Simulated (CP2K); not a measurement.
**PBE/DZVP-MOLOPT-SR-GTH (core potential) run of C2H5GeN (SMILES C1=[N][GeH2][CH2]1)**

Aim: the energy change on altering one bond length of C2H5GeN at PBE/DZVP-MOLOPT-SR-GTH (core potential), from 2 runs. 

The results are computed with CP2K 2026.2.

1 further run of the same task is left out (set aside as unsound or not needed).

## (1) The system as given

C2H5GeN: 9 atoms, total charge 0, spin state singlet. SMILES: `C1=[N][GeH2][CH2]1`. The coordinates come from a PBE0-D4/def2-TZVP relaxation.

Bond lengths: C1–N2 1.278 Å, N2–Ge3 1.910 Å, C1–C4 1.512 Å, Ge3–C4 1.983 Å, C1–H5 1.098 Å, Ge3–H6 1.538 Å, Ge3–H7 1.538 Å, C4–H8 1.092 Å, C4–H9 1.092 Å. Some angles: C1–N2–Ge3 89.9°, N2–C1–C4 114.8°, N2–Ge3–C4 74.4°, C1–C4–Ge3 80.9°, N2–C1–H5 121.7°, C4–C1–H5 123.5°, N2–Ge3–H6 115.0°, N2–Ge3–H7 115.0°, C4–Ge3–H6 118.6°, C4–Ge3–H7 118.6°.

## (2) A single-point energy at PBE/DZVP-MOLOPT-SR-GTH (core potential)

The input, qs.inp:

```
&GLOBAL
  PROJECT_NAME qs
  RUN_TYPE ENERGY
  PRINT_LEVEL MEDIUM
&END GLOBAL

&FORCE_EVAL
  METHOD QS
  &DFT
    BASIS_SET_FILE_NAME BASIS_MOLOPT
    POTENTIAL_FILE_NAME GTH_POTENTIALS
    CHARGE 0
    MULTIPLICITY 1
    # Quickstep
    &QS
      METHOD GPW
      EPS_DEFAULT 1.0E-10
    &END QS
    &MGRID
      CUTOFF 400
      REL_CUTOFF 50
      NGRIDS 4
    &END MGRID
    &POISSON
      PERIODIC NONE
      POISSON_SOLVER MULTIPOLE
    &END POISSON
    &SCF
      SCF_GUESS ATOMIC
      EPS_SCF 1.0E-06
      MAX_SCF 80
      ADDED_MOS 10
      &DIAGONALIZATION
        ALGORITHM STANDARD
      &END DIAGONALIZATION
      &MIXING
        METHOD PULAY_MIXING
        ALPHA 0.4
        NBUFFER 4
      &END MIXING
    &END SCF
    # functional
    &XC
      &XC_FUNCTIONAL PBE
      &END XC_FUNCTIONAL
    &END XC
    # extra output
    &PRINT
      &MOMENTS
        PERIODIC F
        REFERENCE COM
        MAX_MOMENT 1
      &END MOMENTS
      &MO ON
        ENERGIES T
        OCCUPATION_NUMBERS T
        NDIGITS 6
        &EACH
          QS_SCF 0
        &END EACH
        ADD_LAST NUMERIC
      &END MO
      &HIRSHFELD OFF
      &END HIRSHFELD
    &END PRINT
  &END DFT
  &SUBSYS
    # box in angstrom
    &CELL
      ABC [angstrom] 10.5 10.2 10.6
      PERIODIC NONE
    &END CELL
    &COORD
      C     -0.186800    -0.549700    -1.075100
      N      1.035900    -0.182500    -1.141500
      Ge     0.903900     0.560600     0.613000
      C     -0.885400    -0.197100     0.218500
      H     -0.675600    -1.079500    -1.903400
      H      1.056500     2.089100     0.684100
      H      1.776000    -0.127000     1.676700
      H     -1.720500     0.497400     0.107000
      H     -1.215600    -1.057700     0.803700
    &END COORD
    &TOPOLOGY
      &CENTER_COORDINATES
      &END CENTER_COORDINATES
    &END TOPOLOGY
    &KIND C
      BASIS_SET DZVP-MOLOPT-SR-GTH-q4
      POTENTIAL GTH-PBE-q4
    &END KIND
    &KIND N
      BASIS_SET DZVP-MOLOPT-SR-GTH-q5
      POTENTIAL GTH-PBE-q5
    &END KIND
    &KIND Ge
      BASIS_SET DZVP-MOLOPT-SR-GTH-q4
      POTENTIAL GTH-PBE-q4
    &END KIND
    &KIND H
      BASIS_SET DZVP-MOLOPT-SR-GTH-q1
      POTENTIAL GTH-PBE-q1
    &END KIND
  &END SUBSYS
&END FORCE_EVAL
```

Started as:

```console
$ OMP_NUM_THREADS=1 cp2k.psmp qs.inp > qs.out
```

Log:

```text
CP2K| version string:                                       CP2K version 2026.2
[...]
 GLOBAL| Method name                                                        CP2K
[...]
 GLOBAL| Run type                                                         ENERGY
[...]
 DFT| Spin restricted Kohn-Sham (RKS) calculation                            RKS
 DFT| Multiplicity                                                             1
[...]
 DFT| Charge                                                                   0
[...]
 FUNCTIONAL| PBE:
 QS| Method:                                                                 GPW
[...]
 QS| Density cutoff [a.u.]:                                                200.0
[...]
 QS| Relative density cutoff [a.u.]:                                        25.0
[...]
                             - Atoms:                                          9
[...]
                             - Spherical basis functions:                     77
[...]
 Number of electrons:                                                         22
[...]
     1 NoMix/Diag. 0.40E+00    1.3     0.91088720       -27.3577525018 -2.74E+01
[...]
    19 Pulay/Diag. 0.40E+00    1.4     0.00000076       -28.1115917925 -1.19E-06
  *** SCF run converged in    19 steps ***
[...]
  Overlap energy of the core charge distribution:               0.00000251012420
  Self energy of the core charge distribution:                -66.93136868833028
  Core Hamiltonian energy:                                     20.06570991854537
  Hartree energy:                                              27.67411887539107
  Exchange-correlation energy:                                 -8.92005440820980
  Total energy:                                               -28.11159179247946
[...]
                     Mulliken Population Analysis
 #  Atom  Element  Kind  Atomic population                           Net charge
       1     C        1          3.963695                              0.036305
       2     N        2          5.370955                             -0.370955
       3     Ge       3          3.710826                              0.289174
       4     C        1          4.329131                             -0.329131
       5     H        4          0.933937                              0.066063
       6     H        4          0.928753                              0.071247
       7     H        4          0.928873                              0.071127
       8     H        4          0.916819                              0.083181
       9     H        4          0.917010                              0.082990
 # Total charge                             22.000000                  0.000000
[...]
  Dipole moment [Debye]
    X= -0.1651745E+01 Y=  0.3424317E+00 Z=  0.1942945E+01  Total=      2.5730440
 ENERGY| Total FORCE_EVAL ( QS ) energy [hartree]            -28.111591792479459
[...]
```

Run time: 28 s. Hardware: 1 thread of Arm Neoverse V1, shared host; peak memory 1.2 GiB.

## (3) The distorted shape at the same level

The input, job.inp:

```
&GLOBAL
 PROJECT job
 RUN_TYPE ENERGY
 PRINT_LEVEL MEDIUM
&END GLOBAL
&FORCE_EVAL
 METHOD Quickstep
 &DFT
  BASIS_SET_FILE_NAME BASIS_MOLOPT
  POTENTIAL_FILE_NAME GTH_POTENTIALS
  # Quickstep
  &QS
   METHOD GPW
   EPS_DEFAULT 1.0E-10
  &END QS
  &MGRID
   CUTOFF 400
   REL_CUTOFF 50
   NGRIDS 4
  &END MGRID
  # isolated system
  &POISSON
   PERIODIC NONE
   POISSON_SOLVER MULTIPOLE
  &END POISSON
  &SCF
   SCF_GUESS ATOMIC
   EPS_SCF 1.0E-06
   MAX_SCF 150
   ADDED_MOS 10
   &DIAGONALIZATION
    ALGORITHM STANDARD
   &END DIAGONALIZATION
   &MIXING
    METHOD PULAY_MIXING
    ALPHA 0.3
    NBUFFER 4
   &END MIXING
  &END SCF
  &XC
   &XC_FUNCTIONAL PBE
   &END XC_FUNCTIONAL
  &END XC
  &PRINT
   &MOMENTS
    PERIODIC F
    REFERENCE COM
    MAX_MOMENT 1
   &END MOMENTS
   &MO ON
    ENERGIES T
    OCCUPATION_NUMBERS T
    NDIGITS 6
    &EACH
     QS_SCF 0
    &END EACH
    ADD_LAST NUMERIC
   &END MO
   &HIRSHFELD OFF
   &END HIRSHFELD
  &END PRINT
 &END DFT
 &SUBSYS
  # box in angstrom
  &CELL
   ABC 10.5 10.4 11
   PERIODIC NONE
  &END CELL
  &COORD
   C      0.057617    -0.284782    -0.660921
   N      1.280317     0.082418    -0.727321
   Ge     1.148317     0.825518     1.027179
   C     -0.640983     0.067818     0.632679
   H     -0.675600    -1.079500    -1.903400
   H      1.300917     2.354018     1.098279
   H      2.020417     0.137918     2.090879
   H     -1.476083     0.762318     0.521179
   H     -0.971183    -0.792782     1.217879
  &END COORD
  &TOPOLOGY
   &CENTER_COORDINATES
   &END CENTER_COORDINATES
  &END TOPOLOGY
  &KIND C
   BASIS_SET DZVP-MOLOPT-SR-GTH-q4
   POTENTIAL GTH-PBE-q4
  &END KIND
  &KIND N
   BASIS_SET DZVP-MOLOPT-SR-GTH-q5
   POTENTIAL GTH-PBE-q5
  &END KIND
  &KIND Ge
   BASIS_SET DZVP-MOLOPT-SR-GTH-q4
   POTENTIAL GTH-PBE-q4
  &END KIND
  &KIND H
   BASIS_SET DZVP-MOLOPT-SR-GTH-q1
   POTENTIAL GTH-PBE-q1
  &END KIND
 &END SUBSYS
&END FORCE_EVAL
```

Started as:

```console
$ OMP_NUM_THREADS=1 cp2k.psmp -i job.inp > job.out 2>&1
```

Log:

```text
CP2K| version string:                                       CP2K version 2026.2
[...]
 GLOBAL| Method name                                                        CP2K
[...]
 GLOBAL| Run type                                                         ENERGY
[...]
 DFT| Spin restricted Kohn-Sham (RKS) calculation                            RKS
 DFT| Multiplicity                                                             1
[...]
 DFT| Charge                                                                   0
[...]
 FUNCTIONAL| PBE:
 QS| Method:                                                                 GPW
[...]
 QS| Density cutoff [a.u.]:                                                200.0
[...]
 QS| Relative density cutoff [a.u.]:                                        25.0
[...]
                             - Atoms:                                          9
[...]
                             - Spherical basis functions:                     77
[...]
 Number of electrons:                                                         22
[...]
     1 NoMix/Diag. 0.30E+00    1.6     0.89214367       -27.2675284053 -2.73E+01
[...]
    27 Pulay/Diag. 0.30E+00    1.9     0.00000095       -28.0383155827 -1.02E-06
  *** SCF run converged in    27 steps ***
[...]
  Overlap energy of the core charge distribution:               0.00000225828917
  Self energy of the core charge distribution:                -66.93136868833028
  Core Hamiltonian energy:                                     19.78784784402632
  Hartree energy:                                              27.91342119470362
  Exchange-correlation energy:                                 -8.80821819141371
  Total energy:                                               -28.03831558272487
[...]
                     Mulliken Population Analysis
 #  Atom  Element  Kind  Atomic population                           Net charge
       1     C        1          4.033947                             -0.033947
       2     N        2          5.417008                             -0.417008
       3     Ge       3          3.702759                              0.297241
       4     C        1          4.326369                             -0.326369
       5     H        4          0.834915                              0.165085
       6     H        4          0.927100                              0.072900
       7     H        4          0.927226                              0.072774
       8     H        4          0.915229                              0.084771
       9     H        4          0.915447                              0.084553
 # Total charge                             22.000000                  0.000000
[...]
  Dipole moment [Debye]
    X= -0.1463782E+01 Y=  0.5583787E+00 Z=  0.2287029E+01  Total=      2.7721739
 ENERGY| Total FORCE_EVAL ( QS ) energy [hartree]            -28.038315582724870
[...]
```

Wall time 52 s (1 thread of Arm Neoverse V1, shared host); peak memory 1.2 GiB.

## (4) Outcome

At PBE/DZVP-MOLOPT-SR-GTH (core potential):

| quantity | value |
| --- | --- |
| first shape: total energy | -28.11159 Eh |
| first shape: dipole moment | 2.57 D |
| first shape: HOMO energy | -5.43 eV |
| first shape: LUMO energy | -1.16 eV |
| first shape: HOMO–LUMO gap | 4.27 eV |
| distorted shape: total energy | -28.03832 Eh |
| distorted shape: dipole moment | 2.77 D |
| distorted shape: HOMO energy | -5.40 eV |
| distorted shape: LUMO energy | -1.01 eV |
| distorted shape: HOMO–LUMO gap | 4.39 eV |
| energy change with the C1–H5 bond stretched from 1.098 to 1.647 Å | 1.994 eV |

With the C1–H5 bond stretched from 1.098 to 1.647 Å the energy rises by 1.99 eV (46 kcal/mol). The first shape isn't relaxed at this level, so the change isn't measured from a minimum.
